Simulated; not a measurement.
# HfCl4: the cost of one run

Method: DFT PBE, scalar-relativistic, plane waves, PAW.

### Step 1. Starting point

It takes space group P6/mmm (No. 191, hexagonal). The conventional cell has a = 4.624 Å, b = 4.624 Å, c = 7.457 Å, α = 90.00°, β = 90.00°, γ = 120.00°. Hf (site symmetry 6/mmm) has 12 Cl at 3.04 Å as nearest neighbours. Cl (site symmetry 3m) is surrounded by 4 Cl at 2.67 to 2.89 Å and 3 Hf at 3.04 Å.

Coordinates:

```cif
data_structure
_symmetry_space_group_name_H-M 'P6/mmm'
_symmetry_Int_Tables_number 191
_cell_length_a 4.6236
_cell_length_b 4.6236
_cell_length_c 7.4574
_cell_angle_alpha 90.000
_cell_angle_beta 90.000
_cell_angle_gamma 120.000
_cell_volume 138.06
loop_
_atom_site_label
_atom_site_type_symbol
_atom_site_symmetry_multiplicity
_atom_site_Wyckoff_symbol
_atom_site_fract_x
_atom_site_fract_y
_atom_site_fract_z
_atom_site_occupancy
Hf1 Hf 1 b 0.00000 0.00000 0.50000 1
Cl1 Cl 4 h 0.33333 0.66667 0.30608 1
```

It is the end of an earlier relaxation with the same method, from a generated guess; it needn't be the stable form of this composition. At a tolerance of 0.05 Å it has space group P6/mmm (No. 191); it has 27.61 Å³/atom, an uncorrected energy of -0.39 eV/atom over the elements.

### Step 2. Bands, states and charges

input.yaml

```yaml
crystal:
  lattice:
    - [4.623577378, 0.0, 0.0]
    - [-2.311788689, 4.0041354657, 0.0]
    - [0.0, 0.0, 7.457360062]
  atoms:
    - { symbol: Hf, position: [0.0, 0.0, 0.5] }
    - { symbol: Cl, position: [0.3333333333, 0.6666666667, 0.3060778569] }
    - { symbol: Cl, position: [0.6666666667, 0.3333333333, 0.3060778569] }
    - { symbol: Cl, position: [0.3333333333, 0.6666666667, 0.6939221431] }
    - { symbol: Cl, position: [0.6666666667, 0.3333333333, 0.6939221431] }
basis:
  ecutwfc: 420
kpoints:
  mp_grid: { grid: [12, 12, 6] }
  band_path:
    path:
      - [[0.0, 0.0, 0.0], [0.5, 0.0, 0.0], [0.33333333, 0.33333333, 0.0], [0.0, 0.0, 0.0], [0.0, 0.0, 0.5], [0.5, 0.0, 0.5], [0.33333333, 0.33333333, 0.5], [0.0, 0.0, 0.5]]
      - [[0.5, 0.0, 0.5], [0.5, 0.0, 0.0]]
      - [[0.33333333, 0.33333333, 0.5], [0.33333333, 0.33333333, 0.0]]
    npoints: 14
hamiltonian:
  xc: pbe
scf:
  occupations: { method: gaussian, width: 0.1 }
  n_extra_bands: 12
output:
  forces: true
  stress: true
  eigenvalues: true
  populations: true
  dos: { projected: true, de: 0.02, nscf_kmesh: { grid: [15, 15, 8] } }
  bader: true
  write_density: true
  write_potential: true
  elf: true
  volumetric_format: npy
```

Launch:

```console
$ dft run input.yaml --threads 1 --pin off --max-ram 2560MiB --backend cpu --events-out ev --progress --plain --runs-dir out
```

What time and memory should one allow on 1 thread of Intel Xeon Platinum 8488C (Sapphire Rapids), shared host?

About 62 s, with a peak of 0.77 GiB.
